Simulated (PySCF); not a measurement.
# CrCl6 (-2): ligand-field states, part 2 of 2

PySCF 2.14.0. Atoms count from 0.

## 6. Ligand-field states: state-averaged CASSCF (axial bond length × 1.1) in water

The job: settings as JSON, then the geometry in Å.

```
{"job": {"kind": "lf", "basis": {"metal": "x2c-TZVPall", "ligand": "x2c-SVPall"}, "nevpt": true, "solvent": "water", "reuse": true}, "charge": -2, "metal": "Cr", "open_shell": "d2"}
Cr     0.000000     0.000000     0.000000
Cl     0.000000     0.000000     2.486000
Cl     0.000000     0.000000    -2.486000
Cl     2.260000     0.000000     0.000000
Cl    -2.260000     0.000000     0.000000
Cl     0.000000     2.260000     0.000000
Cl    -0.000000    -2.260000     0.000000
```

Method: state-averaged CASSCF of the metal d shell, SC-NEVPT2 on the averaged canonical orbitals, state-interaction spin-orbit coupling.

Log:

```text
basis functions 156, electrons 128, active (2e, 5o)
start from the orbitals of the previous structure
stage 1: DIIS on the effective Fock matrix, level shift 0.30
cycle   1  E = -3814.1330098783  dE = -3.814e+03  max|g| = 2.107e+00
cycle   2  E = -3814.4197627807  dE = -2.868e-01  max|g| = 1.744e-01
cycle   3  E = -3814.2840233377  dE =  1.357e-01  max|g| = 4.637e-01
cycle   4  E = -3813.9320757267  dE =  3.519e-01  max|g| = 9.822e-01
cycle   5  E = -3812.7911453030  dE =  1.141e+00  max|g| = 1.293e+00
cycle   6  E = -3812.2931735957  dE =  4.980e-01  max|g| = 1.523e+00
cycle   7  E = -3811.9570296583  dE =  3.361e-01  max|g| = 2.213e+00
cycle   8  E = -3811.2618837220  dE =  6.951e-01  max|g| = 2.805e+00
cycle   9  E = -3810.4846402886  dE =  7.772e-01  max|g| = 2.800e+00
cycle  10  E = -3809.7838617350  dE =  7.008e-01  max|g| = 3.068e+00
cycle  11  E = -3809.2024234247  dE =  5.814e-01  max|g| = 3.492e+00
cycle  12  E = -3808.8808344102  dE =  3.216e-01  max|g| = 3.648e+00
cycle  13  E = -3808.7520755550  dE =  1.288e-01  max|g| = 3.642e+00
cycle  14  E = -3810.6900681892  dE = -1.938e+00  max|g| = 2.711e+00
cycle  15  E = -3812.7582608124  dE = -2.068e+00  max|g| = 1.718e+00
stage 2: quasi-Newton rotations from the point of smallest gradient
cycle  17  E = -3814.4442138545  dE = -2.445e-02  max|g| = 5.711e-02
cycle  19  E = -3814.4463043195  dE = -2.090e-03  max|g| = 2.310e-02
cycle  20  E = -3814.4471441936  dE = -8.399e-04  max|g| = 7.610e-03
cycle  21  E = -3814.4472590295  dE = -1.148e-04  max|g| = 2.480e-03
cycle  22  E = -3814.4472823314  dE = -2.330e-05  max|g| = 7.315e-04
cycle  23  E = -3814.4472843112  dE = -1.980e-06  max|g| = 4.106e-04
cycle  24  E = -3814.4472846544  dE = -3.431e-07  max|g| = 2.189e-04
cycle  25  E = -3814.4472847019  dE = -4.756e-08  max|g| = 6.733e-05
cycle  26  E = -3814.4472847090  dE = -7.058e-09  max|g| = 1.714e-05
cycle  27  E = -3814.4472847097  dE = -6.862e-10  max|g| = 7.495e-06
converged average energy = -3814.4472847097

 mult deg   label        CASSCF/cm-1   NEVPT2/cm-1
   3   1   3A2g                0.0           0.0
   3   2   3Eg               793.3        1353.8
   1   1   1B1g            14679.1       12436.7
   1   1   1B2g            13964.7       12437.0
   1   2   1Eg             15201.3       13725.1
   1   1   1A1g            16004.6       14057.8
   3   1   3B2g            12558.5       19812.0
   3   2   3Eg             15814.4       22645.1
   1   1   1A1g            30530.4       28592.0
   3   2   3Eg             26058.8       29593.6
   1   1   1B2g            26703.5       31077.7
   1   2   1Eg             27127.6       31539.4
   3   1   3A2g            31241.8       34211.2
   1   2   1Eg             33186.6       37656.8
   1   1   1A2g            36362.4       40411.9
   3   1   3B1g            34510.3       44133.6
   1   1   1A1g            45136.5       49224.6
   1   1   1B1g            46904.0       52258.5
   1   1   1A1g            66232.2       62759.6

spin-orbit levels / cm-1
      0.00  x1  3A2g 0.97
     23.08  x2  3A2g 0.98
   1245.36  x1  3Eg 1.00
   1252.75  x1  3Eg 1.00
   1427.49  x2  3Eg 0.98
   1552.59  x1  3Eg 1.00
   1594.24  x1  3Eg 0.97
  12479.83  x1  1B2g 1.00
  12492.01  x1  1B1g 1.00
  13769.19  x2  1Eg 1.00
  14111.14  x1  1A1g 1.00
  19864.06  x1  3B2g 1.00
  19869.69  x2  3B2g 1.00
  22678.54  x1  3Eg 1.00
  22681.18  x1  3Eg 1.00
  22699.87  x2  3Eg 1.00
  22720.70  x1  3Eg 1.00
  22721.68  x1  3Eg 1.00
  28628.51  x1  1A1g 0.98
  29608.68  x1  3Eg 1.00
  29616.29  x1  3Eg 0.98
  29641.85  x2  3Eg 1.00
  29673.45  x1  3Eg 0.99
  29689.31  x1  3Eg 1.00
  31145.09  x1  1B2g 0.99
  31596.34  x2  1Eg 1.00
  34265.24  x2  3A2g 1.00
  34274.00  x1  3A2g 1.00
  37713.28  x2  1Eg 1.00
  40468.22  x1  1A2g 1.00
```

Run time: 14 s. Hardware: 1 thread of Arm Neoverse V1, shared host; peak memory 0.44 GiB.

Warnings kept with the result: strongly covalent, metal-shell active space is small for this complex.

In short:

```
             quantity     value
spin-orbit constant ζ  225 cm⁻¹
```

Powder susceptibility:

```csv
T (K),χT (cm³ K/mol),μ(eff)
2,0.082,0.81
20,0.615,2.22
100,0.794,2.52
300,0.893,2.67
```

## 7. Ligand-field states: state-averaged CASSCF (axial bond length × 1.2) in water

Settings changed since step 6:

```diff
@@ -2,4 +2,4 @@
 Cr     0.000000     0.000000     0.000000
-Cl     0.000000     0.000000     2.486000
-Cl     0.000000     0.000000    -2.486000
+Cl     0.000000     0.000000     2.712000
+Cl     0.000000     0.000000    -2.712000
 Cl     2.260000     0.000000     0.000000
```

Level: state-averaged CASSCF of the metal d shell, SC-NEVPT2 on the averaged canonical orbitals, state-interaction spin-orbit coupling.

Log:

```text
basis functions 156, electrons 128, active (2e, 5o)
start from the orbitals of the previous structure
stage 1: DIIS on the effective Fock matrix, level shift 0.30
cycle   1  E = -3813.8486023965  dE = -3.814e+03  max|g| = 2.292e+00
cycle   2  E = -3814.3505954424  dE = -5.020e-01  max|g| = 2.067e-01
cycle   3  E = -3814.3358881603  dE =  1.471e-02  max|g| = 2.116e-01
cycle   4  E = -3813.6884206296  dE =  6.475e-01  max|g| = 9.872e-01
cycle   5  E = -3811.6097805563  dE =  2.079e+00  max|g| = 2.470e+00
cycle   6  E = -3808.4530097796  dE =  3.157e+00  max|g| = 3.927e+00
cycle   7  E = -3805.6012931045  dE =  2.852e+00  max|g| = 4.615e+00
cycle   8  E = -3804.2315822367  dE =  1.370e+00  max|g| = 4.941e+00
cycle   9  E = -3803.8469495661  dE =  3.846e-01  max|g| = 4.860e+00
cycle  10  E = -3803.8395794570  dE =  7.370e-03  max|g| = 4.590e+00
cycle  11  E = -3803.8028111569  dE =  3.677e-02  max|g| = 4.256e+00
cycle  12  E = -3804.0843843092  dE = -2.816e-01  max|g| = 3.832e+00
cycle  13  E = -3804.2726760020  dE = -1.883e-01  max|g| = 3.826e+00
cycle  14  E = -3805.5661278958  dE = -1.293e+00  max|g| = 4.012e+00
cycle  15  E = -3812.9210054773  dE = -7.355e+00  max|g| = 1.425e+00
stage 2: quasi-Newton rotations from the point of smallest gradient
cycle  17  E = -3814.3994399264  dE = -4.884e-02  max|g| = 2.252e-01
cycle  18  E = -3814.4164745888  dE = -1.703e-02  max|g| = 1.240e-01
cycle  19  E = -3814.4292733192  dE = -1.280e-02  max|g| = 1.379e-02
cycle  20  E = -3814.4298146528  dE = -5.413e-04  max|g| = 6.726e-03
cycle  21  E = -3814.4300320226  dE = -2.174e-04  max|g| = 2.674e-03
cycle  22  E = -3814.4300461705  dE = -1.415e-05  max|g| = 1.109e-03
cycle  23  E = -3814.4300510103  dE = -4.840e-06  max|g| = 5.173e-04
cycle  24  E = -3814.4300514677  dE = -4.574e-07  max|g| = 2.708e-04
cycle  25  E = -3814.4300515782  dE = -1.105e-07  max|g| = 7.312e-05
cycle  26  E = -3814.4300515869  dE = -8.683e-09  max|g| = 2.979e-05
cycle  27  E = -3814.4300515895  dE = -2.660e-09  max|g| = 1.821e-05
cycle  28  E = -3814.4300515901  dE = -5.284e-10  max|g| = 8.142e-06
converged average energy = -3814.4300515901

 mult deg   label        CASSCF/cm-1   NEVPT2/cm-1
   3   1   3A2g                0.0           0.0
   3   2   3Eg              1273.8        2097.8
   1   1   1B2g            13562.3       12446.9
   1   1   1B1g            14579.9       12466.0
   1   2   1Eg             15871.7       14612.5
   1   1   1A1g            17033.2       14999.6
   3   1   3B2g             9066.5       15505.1
   3   2   3Eg             13634.8       18828.9
   1   2   1Eg             23364.7       26924.4
   1   1   1B2g            23919.5       27340.0
   1   1   1A1g            27564.8       29146.2
   3   2   3Eg             26005.0       29955.0
   3   1   3A2g            33670.8       35935.6
   1   2   1Eg             34453.9       38552.5
   3   1   3B1g            31595.4       40518.7
   1   1   1A1g            41373.1       41185.6
   1   1   1A2g            38752.1       42023.2
   1   1   1B1g            44039.3       48543.4
   1   1   1A1g            68226.3       61803.4

spin-orbit levels / cm-1
      0.00  x1  3A2g 0.98
     20.13  x2  3A2g 0.99
   2003.90  x1  3Eg 1.00
   2016.37  x1  3Eg 1.00
   2156.73  x2  3Eg 0.99
   2261.17  x1  3Eg 1.00
   2295.04  x1  3Eg 0.98
  12467.89  x1  1B2g 1.00
  12514.15  x1  1B1g 1.00
  14603.81  x2  1Eg 0.95 3B2g 0.05
  15042.34  x1  1A1g 1.00
  15554.26  x1  3B2g 1.00
  15603.29  x2  3B2g 0.95 1Eg 0.05
  18873.23  x1  3Eg 1.00
  18873.73  x1  3Eg 1.00
  18873.93  x2  3Eg 1.00
  18879.31  x1  3Eg 1.00
  18896.46  x1  3Eg 1.00
  26972.13  x2  1Eg 1.00
  27379.32  x1  1B2g 1.00
  29187.91  x1  1A1g 0.99
  29990.21  x1  3Eg 1.00
  29994.22  x1  3Eg 1.00
  29997.47  x2  3Eg 1.00
  30006.59  x1  3Eg 0.99
  30010.92  x1  3Eg 1.00
  35978.09  x2  3A2g 1.00
  35987.65  x1  3A2g 1.00
  38590.88  x2  1Eg 0.99
  40572.79  x1  3B1g 1.00
```

It took 15 s on 1 thread of Arm Neoverse V1, shared host; peak memory 0.43 GiB.

Warnings kept with the result: strongly covalent, metal-shell active space is small for this complex.

In short:

| quantity | value |
| --- | --- |
| spin-orbit constant ζ | 226 cm⁻¹ |

Powder susceptibility:

```
T (K)  χT (cm³ K/mol)  μ(eff)
    2           0.101    0.90
   20           0.686    2.34
  100           0.834    2.58
  300           0.913    2.70
```

## 8. Ligand field across the series

From the NEVPT2 states (cm⁻¹; the spread is that of the fitted one-electron ligand-field levels):

| step | setting | ground state | next state | orbital spread | Racah B | ζ | μ(eff), 300 K |
| --- | --- | --- | --- | --- | --- | --- | --- |
| 2 | as given | 3T1g | 1T2g at 12198 | 23922 | 743 | 223 | 2.49 |
| 3 | axial bond length × 0.9 | 3Eg | 3A2g at 3057 | 31772 | 736 | 218 | 2.55 |
| 4 | axial bond length × 0.95 | 3Eg | 3A2g at 1214 | 27633 | 743 | 221 | 2.55 |
| 5 | axial bond length × 1.05 | 3A2g | 3Eg at 806 | 24555 | 758 | 224 | 2.61 |
| 6 | axial bond length × 1.1 | 3A2g | 3Eg at 1354 | 24931 | 793 | 225 | 2.67 |
| 7 | axial bond length × 1.2 | 3A2g | 3Eg at 2098 | 25894 | 846 | 226 | 2.70 |

## 9. What came out

This closing draws on all 2 parts.

| quantity | value |
| --- | --- |
| spin-orbit constant ζ (step 2, state-averaged CASSCF in water) | 223 cm⁻¹ |
| ground multiplicity, μ(eff) at 300 K (step 2, 6 donors at 2.26 Å) | 3, 2.49 μB |
| ground multiplicity, μ(eff) at 300 K (step 3, 6 donors at 2.03 to 2.26 Å) | 3, 2.55 μB |
| ground multiplicity, μ(eff) at 300 K (step 4, 6 donors at 2.15 to 2.26 Å) | 3, 2.55 μB |
| ground multiplicity, μ(eff) at 300 K (step 5, 6 donors at 2.26 to 2.37 Å) | 3, 2.61 μB |
| ground multiplicity, μ(eff) at 300 K (step 6, 6 donors at 2.26 to 2.49 Å) | 3, 2.67 μB |
| ground multiplicity, μ(eff) at 300 K (step 7, 6 donors at 2.26 to 2.71 Å) | 3, 2.70 μB |

In words: In step 2, χT goes from 0.08 at 2 K to 0.78 cm³ K/mol at 300 K, as higher levels fill or mix in. The spread of the ligand-field levels runs from 23922 cm⁻¹ (as given) to 31772 cm⁻¹ (axial bond length × 0.9); μ(eff) at 300 K: 2.49 to 2.70 μB. The bonding is strongly covalent, and an active space of the metal's shell alone is small for it, so these values are rough.
